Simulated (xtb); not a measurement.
# GFN0-xTB run of C2H4BFO (SMILES C=COBF), part 2 of 2

xtb 6.7.1. The steps go on from the part before.

### 3 The distorted shape at the same level

Contents of input.xyz:

```xyz
9

C      1.81890600     0.32429800    -0.80589000
C      0.63282600     0.10507800    -0.26627000
O     -0.50196400     0.63248800    -0.79931000
B     -1.73002400     0.46355800    -0.31731000
F     -2.69766400     1.06788800    -0.98999000
H      1.92507600     0.92960800    -1.68820000
H      2.70573600    -0.10086200    -0.37668000
H      0.42481000    -0.81151000     1.06362000
H     -2.02301400    -0.16640200     0.63380000
```

Started as:

```
xtb input.xyz --grad --json --chrg 0 --gfn 0 > out.txt
```

Standard output:

```text
* xtb version 6.7.1
   ID    Z sym.   atoms
    1    6 C      1, 2
    2    8 O      3
    3    5 B      4
    4    9 F      5
    5    1 H      6-9

           -------------------------------------------------
          |                Calculation Setup                |
           -------------------------------------------------

          program call               : xtb input.xyz --grad --json --chrg 0 --gfn 0
          coordinate file            : input.xyz
          omp threads                :                     1

molecular fragmentation (1/2 indicates fragments):
111111121
# atoms in fragment 1/2:     8     1
 fragment masses (1/2) :       72.85        1.01
CMA distance (Bohr)    :   4.645
constraining FC (au)   :  0.0500

           -------------------------------------------------
          |                 G F N 0 - x T B                 |
           -------------------------------------------------

      * Hamiltonian:
        H0-scaling (s, p, d)           2.000000    2.486800    2.270000
        zeta-weighting                 1.000000
      * Dispersion:
        s8                             2.850000
        a1                             0.800000
        a2                             4.600000
        s9                             0.000000
      * Repulsion:
        kExp                           1.500000
        rExp                           1.000000
      * Coulomb:
        alpha                          0.000000
        third order                    atomic
        anisotropic                    false
      * Polar bond correction:
        rad-shift                      0.053700
        strength                      -0.012900
        en-exp                         3.484700
        en-scale                       0.509700

          ...................................................
          :                      SETUP                      :
          :.................................................:
          :  # basis functions                  28          :
          :  # atomic orbitals                  28          :
          :  # shells                           18          :
          :  # electrons                        28          :
          :  electronic temp.          300.0000000     K    :
          :  accuracy                    1.0000000          :
          :  -> integral cutoff          0.2500000E+02      :
          :  -> integral neglect         0.1000000E-07      :
          ...................................................
  Checking positiv definite overlap ...  done.

         #    Occupation            Energy/Eh            Energy/eV
      -------------------------------------------------------------
         1        2.0000           -0.8158589             -22.2007
       ...           ...                  ...                  ...
         8        2.0000           -0.4900505             -13.3350
         9        2.0000           -0.4887440             -13.2994
        10        2.0000           -0.4569701             -12.4348
        11        2.0000           -0.4493131             -12.2264
        12        2.0000           -0.4463443             -12.1456
        13        2.0000           -0.4327170             -11.7748
        14        2.0000           -0.4104361             -11.1685 (HOMO)
        15                         -0.2593117              -7.0562 (LUMO)
        16                         -0.2439586              -6.6385
        17                         -0.1879186              -5.1135
        18                         -0.1321098              -3.5949
        19                         -0.0962076              -2.6179
       ...                                ...                  ...
        28                          0.4933041              13.4235
      -------------------------------------------------------------
                  HL-Gap            0.1511244 Eh            4.1123 eV
             Fermi-level            0.0000000 Eh            0.0000 eV

 EHT (total)                   0 d,  0 h,  0 min,  0.001 sec
 EHT setup                      ...        0 min,  0.000 sec (  3.821%)
 Coordination number            ...        0 min,  0.000 sec (  2.915%)
 EEQ model density              ...        0 min,  0.000 sec (  2.931%)
 D4 Dispersion                  ...        0 min,  0.000 sec ( 10.062%)
 Integral evaluation            ...        0 min,  0.000 sec ( 23.042%)
 Cholesky factorization         ...        0 min,  0.000 sec (  1.974%)
 Zeroth order Hamiltonian       ...        0 min,  0.000 sec ( 16.962%)
 Gradient calculation           ...        0 min,  0.000 sec ( 32.288%)

         :::::::::::::::::::::::::::::::::::::::::::::::::::::
         ::                     SUMMARY                     ::
         :::::::::::::::::::::::::::::::::::::::::::::::::::::
         :: total energy             -14.901588045240 Eh    ::
         :: gradient norm              0.106313841227 Eh/a0 ::
         :: HOMO-LUMO gap              4.112305282186 eV    ::
         ::.................................................::
         :: H0 energy                -14.995872739598 Eh    ::
         :: repulsion energy           0.162549242457 Eh    ::
         :: electrostat energy        -0.036510179468 Eh    ::
         :: -> Gsolv                   0.000000000000 Eh    ::
         ::    -> Gsasa                0.000000000000 Eh    ::
         ::    -> Gshift               0.000000000000 Eh    ::
         :: dispersion energy         -0.001913870627 Eh    ::
         :: short-range corr.         -0.029840498004 Eh    ::
         :: add. restraining           0.000000000000 Eh    ::
         :: total charge               0.000000000000 e     ::
         :::::::::::::::::::::::::::::::::::::::::::::::::::::

           -------------------------------------------------
          |                Property Printout                |
           -------------------------------------------------

    * Orbital Energies and Occupations

         #    Occupation            Energy/Eh            Energy/eV
      -------------------------------------------------------------
         1        2.0000           -0.8158589             -22.2007
         2        2.0000           -0.6837234             -18.6051
         3        2.0000           -0.6373321             -17.3427
         4        2.0000           -0.5877955             -15.9947
         5        2.0000           -0.5542562             -15.0821
         6        2.0000           -0.5312584             -14.4563
         7        2.0000           -0.5131367             -13.9632
         8        2.0000           -0.4900505             -13.3350
         9        2.0000           -0.4887440             -13.2994
        10        2.0000           -0.4569701             -12.4348
        11        2.0000           -0.4493131             -12.2264
        12        2.0000           -0.4463443             -12.1456
        13        2.0000           -0.4327170             -11.7748
        14        2.0000           -0.4104361             -11.1685 (HOMO)
        15                         -0.2593117              -7.0562 (LUMO)
        16                         -0.2439586              -6.6385
        17                         -0.1879186              -5.1135
        18                         -0.1321098              -3.5949
        19                         -0.0962076              -2.6179
        20                         -0.0915167              -2.4903
        21                         -0.0891626              -2.4262
        22                         -0.0316753              -0.8619
        23                          0.1474205               4.0115
        24                          0.2525246               6.8715
        25                          0.2859199               7.7803
       ...                                ...                  ...
        28                          0.4933041              13.4235
      -------------------------------------------------------------
                  HL-Gap            0.1511244 Eh            4.1123 eV
             Fermi-level            0.0000000 Eh            0.0000 eV

     #   Z          covCN         q      C6AA      α(0)
     1   6 C        2.835    -0.296    38.182    10.094
     2   6 C        1.922     0.077    29.660     8.785
     3   8 O        1.643    -0.217    17.486     5.656
     4   5 B        2.472     0.120    35.819    10.173
     5   9 F        0.722    -0.195    11.236     3.862
     6   1 H        0.926     0.190     1.152     1.679
     7   1 H        0.926     0.162     1.310     1.790
     8   1 H        0.062     0.054     5.649     4.345
     9   1 H        0.936     0.104     1.744     2.065

 Mol. C6AA /au·bohr⁶  :        949.868591
 Mol. C8AA /au·bohr⁸  :      23251.463192
 Mol. α(0) /au        :         48.448423

Wiberg/Mayer (AO) data.
largest (>0.10) Wiberg bond orders for each atom

 ---------------------------------------------------------------------------
     #   Z sym  total        # sym  WBO       # sym  WBO       # sym  WBO
 ---------------------------------------------------------------------------
     1   6 C    3.949 --     2 C    1.861     7 H    0.975     6 H    0.958
     2   6 C    3.847 --     1 C    1.861     3 O    1.184     8 H    0.766
     3   8 O    2.543 --     2 C    1.184     4 B    1.131
     4   5 B    2.999 --     3 O    1.131     5 F    0.925     9 H    0.879
     5   9 F    0.983 --     4 B    0.925
     6   1 H    0.991 --     1 C    0.958
     7   1 H    0.991 --     1 C    0.975
     8   1 H    0.903 --     2 C    0.766
     9   1 H    0.912 --     4 B    0.879
 ---------------------------------------------------------------------------

Topologies differ in total number of bonds
Writing topology from bond orders to xtbtopo.mol

 dipole moment from electron density (au)
     X       Y       Z
   0.1183   0.2336  -0.3459  total (Debye):    1.103

           -------------------------------------------------
          | TOTAL ENERGY              -14.901588045240 Eh   |
          | GRADIENT NORM               0.106313841227 Eh/α |
          | HOMO-LUMO GAP               4.112305282186 eV   |
           -------------------------------------------------

------------------------------------------------------------------------
------------------------------------------------------------------------
 total:
 * wall-time:     0 d,  0 h,  0 min,  0.007 sec
 *  cpu-time:     0 d,  0 h,  0 min,  0.007 sec
 * ratio c/w:     1.000 speedup
 SCF:
 * wall-time:     0 d,  0 h,  0 min,  0.001 sec
 *  cpu-time:     0 d,  0 h,  0 min,  0.001 sec
 * ratio c/w:     0.999 speedup
```

Standard error:

```text
normal termination of xtb
```

Run time: 0.021 s. Hardware: 1 thread of AMD EPYC 9R45 (Zen 5), shared host.

### 4 What came out

The summary covers parts 1 to 2.

Level: GFN0-xTB.

| quantity | value |
| --- | --- |
| first shape: total energy | -14.95857 Eh |
| first shape: dipole moment | 1.59 D |
| first shape: HOMO energy | -11.18 eV |
| first shape: LUMO energy | -6.68 eV |
| first shape: HOMO–LUMO gap | 4.50 eV |
| first shape: dispersion energy | -4.58 kJ/mol |
| first shape: largest force on an atom | 1.502 eV/Å |
| first shape: mean polarisability (D4 model) | 46.3 bohr³ |
| distorted shape: total energy | -14.90159 Eh |
| distorted shape: dipole moment | 1.10 D |
| distorted shape: HOMO energy | -11.17 eV |
| distorted shape: LUMO energy | -7.06 eV |
| distorted shape: HOMO–LUMO gap | 4.11 eV |
| distorted shape: dispersion energy | -5.02 kJ/mol |
| distorted shape: largest force on an atom | 3.192 eV/Å |
| distorted shape: mean polarisability (D4 model) | 48.4 bohr³ |
| energy change with the C2–H8 bond stretched from 1.086 to 1.628 Å | 1.551 eV |

In words: With the C2–H8 bond stretched from 1.086 to 1.628 Å the energy rises by 1.55 eV (150 kJ/mol). The first shape isn't relaxed at this level, so the change isn't measured from a minimum. The largest force (first shape) is 1.50 eV/Å: the shape isn't a stationary point for this species at this level.
